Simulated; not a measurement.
**LiH (P6_3/mmc, relaxed from the wurtzite prototype): testing the settings of optics runs**

Which of these optics inputs for LiH (P6_3/mmc, relaxed from the wurtzite prototype) end well? Each is run as it stands.

Method: plane waves, PAW; the settings change from run to run, as each input shows.

## 1. The starting structure

It takes space group P6_3/mmc (No. 194, hexagonal). Conventional cell: a = 3.256 Å, b = 3.256 Å, c = 4.068 Å, α = 90.00°, β = 90.00°, γ = 120.00°. Li (site symmetry -6m2) has 5 H at 1.88 to 2.03 Å as nearest neighbours. H (site symmetry -6m2) has 5 Li at 1.88 to 2.03 Å as nearest neighbours.

As a file:

```cif
data_structure
_symmetry_space_group_name_H-M 'P6_3/mmc'
_symmetry_Int_Tables_number 194
_cell_length_a 3.2558
_cell_length_b 3.2558
_cell_length_c 4.0684
_cell_angle_alpha 90.000
_cell_angle_beta 90.000
_cell_angle_gamma 120.000
_cell_volume 37.35
loop_
_atom_site_label
_atom_site_type_symbol
_atom_site_symmetry_multiplicity
_atom_site_Wyckoff_symbol
_atom_site_fract_x
_atom_site_fract_y
_atom_site_fract_z
_atom_site_occupancy
Li1 Li 2 d 0.33333 0.66667 0.75000 1
H1 H 2 c 0.33333 0.66667 0.25000 1
```

Cell and atoms come from an earlier r2SCAN relaxation.

For scale, an earlier run with the standard settings (PBE, 12×12×6, gaussian width 0.1 eV, scissors 0 eV) gave ε∞ 3.42 (xx, yy), 4.00 (zz); tallest peak of ε₂: 6.0 at 5.85 eV.

## 2. Try 1

The input, input.yaml:

```yaml
crystal:
  lattice:
    - [3.2558267816, 0.0, 0.0]
    - [-1.6279133908, 2.8196287032, 0.0]
    - [0.0, 0.0, 4.0684446705]
  atoms:
    - { symbol: Li, position: [0.3333333333, 0.6666666667, -0.0625092883] }
    - { symbol: Li, position: [0.6666666667, 0.3333333333, 0.4374907117] }
    - { symbol: H, position: [0.3333333333, 0.6666666667, 0.4375092883] }
    - { symbol: H, position: [0.6666666667, 0.3333333333, 0.9375092883] }
kpoints:
  mp_grid: { grid: [12, 12, 8] }
hamiltonian:
  xc: pbesol
scf:
  occupations: { method: fixed }
output:
  optics:
    e_range: [2, 30]
    de: 0.05
    sigma: 0.25
    scissors: 2.5
    scheme: gaussian
    bands: auto
    eta: 0.1
```

Started as:

```
dft run input.yaml --threads 4 --pin off --max-ram 3686MiB --backend cpu --events-out ev --progress --plain --runs-dir out
```

The program printed:

```text
Error: YAML parse error: error: line 25 column 5: unknown field `eta`, expected one of e_range, de, sigma, scheme, scissors, drude_damping, nscf_kmesh, kdotp_interpolation, bands, direct_gap_floor, off_mesh_gap_check, smearing_carriers
  --> <input>:25:5
   |
23 |     scheme: gaussian
24 |     bands: auto
25 |     eta: 0.1
   |     ^ unknown field `eta`, expected one of e_range, de, sigma, scheme, scissors, drude_damping, nscf_kmesh, kdotp_interpolation, bands, direct_gap_floor, off_mesh_gap_check, smearing_carriers
26 | checkpoint: { write: ck, compress: false, write_wavefunctions: false,…
   |
```

Wall time 0.03 s (4 threads of Intel Xeon Platinum 8259CL at 2.50GHz (Skylake/Cascade Lake), shared host); peak memory 0.031 GiB.

**Diagnosis.** The program refused the input. Optics has no key eta. To mend it, remove it; the width is sigma.

## 3. Try 2

input.yaml: that of step 2 with these lines changed.

```diff
@@ -13,3 +13,3 @@
 hamiltonian:
-  xc: pbesol
+  xc: pbe
 scf:
@@ -18,8 +18,7 @@
   optics:
-    e_range: [2, 30]
+    e_range: [0.5, 15]
     de: 0.05
-    sigma: 0.25
-    scissors: 2.5
+    sigma: 0.03
+    scissors: -4.8
     scheme: gaussian
     bands: auto
-    eta: 0.1
```

Started as:

```
dft run input.yaml --threads 4 --pin off --max-ram 3686MiB --backend cpu --events-out ev --progress --plain --runs-dir out
```

The program printed:

```text
Warning: the atoms were moved onto the symmetric positions of the space group found under crystal.symmetry.tolerance 1.0e-5 (fractional; no operation is sought that the atoms, as they stand in a round, miss by more than twice it, and no atom is moved by as much as it), and the run uses the moved positions. Before a round's move an operation carried an atom to 7.56e-5 Å from where it should land, the largest such distance. Atom 0 (counting from 0) moved farthest, by 3.78e-5 Å; the longest move in fractions of the cell, of whichever atom, is 0.92 of the tolerance, in 1 round. To run the atoms as typed, lower crystal.symmetry.tolerance until the operations that they miss are no longer found, or set crystal.symmetry.detect: false (a key that needs symmetry detection or time reversal refuses this as the deck is read). The positions used, in the order of the run's atom list: position: [0.3333333333333333, 0.6666666666666666, -0.06249999999999997]; position: [0.6666666666666666, 0.3333333333333333, 0.4375]; position: [0.3333333333333333, 0.6666666666666666, 0.4375]; position: [0.6666666666666666, 0.3333333333333333, 0.9375]; The lattice was moved too: crystal.lattice keeps the space group found at crystal.symmetry.tolerance 1.0e-5 only nearly: the operation that it misses by the most changes a squared length by the fraction 7.78e-12. The run uses the lattice that is a stretch of the typed one, with no rotation, onto the one that keeps every operation to a double's rounding (on a very oblique basis the stretch itself rounds by more); the deck's lattice vector that moved farthest moved by 7.32e-12 Å. To run the lattice as typed, set crystal.symmetry.detect: false, as for the atoms. crystal.lattice made exact, in Å and degrees: [[3.2558267816073156, 0.0, 0.0], [-1.6279133908036578, 2.8196287031936644, 0.0], [0.0, 0.0, 4.0684446705]]. Pasted over the deck's crystal.lattice, beside positions in fractional coordinates, it runs the same cell (given as lengths and angles, that cell in the form's own orientation, a rigid turn of the misfit's size from the one run here, for which a checkpoint.post_process_only pass over this run's state can be refused: where this run relaxes nothing, give such a pass this deck's own crystal.lattice, as typed; behind a relaxation, as crystal.lattice, the state's own cell, identity.cell in its checkpoint.json), and a matrix so pasted ends this notice, except on a very skew basis of the lattice, where the rounding of the pasted numbers themselves can read as a misfit: the cell is then moved again, and that move is told again. The lattice as run is in this notice's lattice.as_run_ang field (Run.prep()["deck_notices"] in Python, the deck_notice line of an events file, deck_notices of dft run --dry-run=json, or deck_notices in record.json in the deck's checkpoint.write directory).
Warning: RAYON_NUM_THREADS=4 ignored (pool sized by the plan → 4); use --threads N
Engine: dft, x86_64-unknown-linux-gnu
Pseudopotentials: kind: paw
Pseudopotential: Li, paw, valence charge 3, recommended cutoff 420 eV (normal), Li.paw
Pseudopotential: H, paw, valence charge 1, recommended cutoff 420 eV (normal), H.paw
Functional definition: PBE
  parameter kappa = 0.804
  parameter beta = 0.06672455060314922
  exchange = pbe_x(kappa = kappa, mu = beta*pi^2/3)
  correlation = pbe_c(beta = beta)
Crystal: 4 atoms, lattice volume = 37.349 Å³
Basis set: ecut = 420 eV, 745 PW (Γ)
Bands: 8, of which v1, the nominal top of the filled ones, is band 4 counted from 1 (3 counted from 0)
Symmetry: 24 space group operations
Space group: P63/mmc (ITA 194), of the structure as read, at distance tolerance 3.3e-5 Å
k-points: 95 of 1152
Non-local potential: Li, projectors of the file, l = 0: 3, l = 1: 2, l = 2: 1
Non-local potential: H, projectors of the file, l = 0: 2, l = 1: 1
PAW form: soft (Blöchl's): semilocal exchange-correlation on the pseudo side does not see the compensation charge
PAW one-centre angular grid: Li, 110 points (default); XC on 64 Gauss nodes
PAW one-centre angular grid: H, 110 points (default); XC on 64 Gauss nodes
Initial density: superposition of atomic densities (neutral atoms: chi_scale 0, normalization atom), corrected by the library's trained network
Initial wavefunctions: pseudopotential atomic-orbital guess
Functional: x = pbe(κ = 0.804, μ = 0.2195149727645171), c = pbe(β = 0.06672455060314922)
SCF iter   1: F=—  HF=-442.692851 eV  |F-HF|=—  |Δ(HF+E_count)|=         —  Δρ=2.02e-3  dr2=1.08e-3  ethr=1.77e-3  ⟨swp⟩=3.2  Hψ=4210  notcnv=0  defer=180
preconditioner: auto → none  [insulator: Δε(μ)=1.796 eV  Ē_g=9.919 eV  n_scr=2 (ndim 8)  ℏωp=12.2 eV  f_vac=0.000  ε∞_Penn≈2.5]
SCF iter   2: F=—  HF=-442.693049 eV  |F-HF|=—  |Δ(HF+E_count)|=   1.98e-4  Δρ=8.21e-4  dr2=2.08e-4  ethr=1.35e-5  ⟨swp⟩=2.0  Hψ=1714  notcnv=0  defer=186
SCF iter   3: F=—  HF=-442.693251 eV  |F-HF|=—  |Δ(HF+E_count)|=   2.01e-4  Δρ=1.04e-4  dr2=5.61e-6  ethr=2.60e-6  ⟨swp⟩=2.1  Hψ=1136  notcnv=0  defer=186
SCF iter   4: F=—  HF=-442.693260 eV  |F-HF|=—  |Δ(HF+E_count)|=   9.52e-6  Δρ=4.58e-6  dr2=5.38e-9  ethr=7.02e-8  ⟨swp⟩=2.0  Hψ=950  notcnv=0  defer=2
SCF iter   5: F=—  HF=-442.693260 eV  |F-HF|=—  |Δ(HF+E_count)|=   1.58e-7  Δρ=7.56e-7  dr2=1.15e-10  ethr=6.73e-11  ⟨swp⟩=2.8  Hψ=1140  notcnv=0
SCF iter   6: F=-442.693260 eV  HF=-442.693260 eV  |F-HF|=5.68e-14  |Δ(HF+E_count)|=  2.76e-10  Δρ=6.60e-8  dr2=5.91e-13  ethr=1.00e-12  ⟨swp⟩=3.7  Hψ=2665  notcnv=0
SCF 1 converged in 6 iterations: F = -442.693260 eV  dr2 = 5.91e-13
NSCF: frozen V_eff on 95 k-points
WARN: output.optics: the band pass at 29 bands failed: optics analysis refused: output.optics.scissors = -4.8 eV cannot be applied: the least direct gap is 3.078010 eV, at k = (0.000000, 0.000000, 0.000000) in fractional coordinates (k-point 0, solve channel 0, both counted from 0), and the shift would move that transition to zero photon energy or below. Give a shift above -3.078010 eV, or none. The run goes on with spectra that are summed over 8 bands without it; where that sum gives spectra that were to be completed, the notice optics_band_completion says what they give
WARN: output.optics: not made: optics analysis refused: output.optics.scissors = -4.8 eV cannot be applied: the least direct gap is 3.078010 eV, at k = (0.000000, 0.000000, 0.000000) in fractional coordinates (k-point 0, solve channel 0, both counted from 0), and the shift would move that transition to zero photon energy or below. Give a shift above -3.078010 eV, or none. The run goes on to what it still can, and will not end as completed
SCF converged after 6 iterations
Free energy (F): -442.693260 eV
Harris-Foulkes:  -442.693260 eV  (|F-HF|=5.68e-14)
Internal energy: -442.693260 eV  (E = F + TS)
E sigma→0 (E₀):  -442.693260 eV
Fermi energy:    0.388695 eV
--- Per-component energies (eV) ---
  E_band       = -185.572828
  E_kinetic    = 71.802659
  E_local      = -274.177752  (includes V_loc(G=0)·N_el)
  E_nonlocal   = -63.405162
  E_hartree    = 79.397000
  E_xc         = -40.188167
  E_vxc        = -51.840431  (∫ρ·V_xc dr)
  E_paw        = -43.116289  (= ΣΔE_a)
  E_vpaw       = -26.743783  (= ΣTr[D̂ρ^β])
  E_aug_tail   = -0.002350  (compensation charges beyond the density's cutoff)
  E_ewald      = -173.003199
  E_smearing   = -0.000000  (= −TS)
  E_closure    = 0.000000  (closes the sum)
  Σ components = -442.693260   (vs F -442.693260, Δ=0.00e0)
--- Band table (eV; the first three rows and the last of 95) ---
  k-point 0: bands = ["-44.2118", "-44.1543", "-4.8446", "0.3887", "3.4667", "11.0717", "11.0717", "11.7620"]
  k-point 1: bands = ["-44.2095", "-44.1565", "-4.7526", "-0.2844", "4.3652", "11.2040", "11.2040", "11.7025"]
  k-point 2: bands = ["-44.2032", "-44.1626", "-4.4745", "-1.4193", "6.1470", "11.5094", "11.5980", "11.5980"]
  k-point 94: bands = ["-44.1747", "-44.1747", "-1.7664", "-1.7664", "4.4648", "4.4648", "7.4322", "7.4322"]
Error: optics analysis refused: output.optics.scissors = -4.8 eV cannot be applied: the least direct gap is 3.078010 eV, at k = (0.000000, 0.000000, 0.000000) in fractional coordinates (k-point 0, solve channel 0, both counted from 0), and the shift would move that transition to zero photon energy or below. Give a shift above -3.078010 eV, or none
```

Wall time 2 s (4 threads of Intel Xeon Platinum 8259CL at 2.50GHz (Skylake/Cascade Lake), shared host); peak memory 0.37 GiB.

**Diagnosis.** The run stopped with an error. The scissors shift is negative and larger than the gap. Fix: use a shift that opens the gap, or none.

## 4. How the runs ended

| try | settings | ended | fault | time |
| --- | --- | --- | --- | --- |
| 1 | PBEsol, 12×12×8, gaussian width 0.25 eV, scissors 2.5 eV | refused | optics has no key eta | 0.03 s |
| 2 | PBE, 12×12×8, gaussian width 0.03 eV, scissors -4.8 eV | stopped by an error | the scissors shift is negative and larger than the gap | 2 s |

In words: 1 refused, 1 stopped by an error. No run passed without a fault or warning, so no result is quoted.

The gaps are Kohn-Sham values of a semilocal functional, not quasiparticle or optical gaps. Such gaps usually fall short of the measured ones.
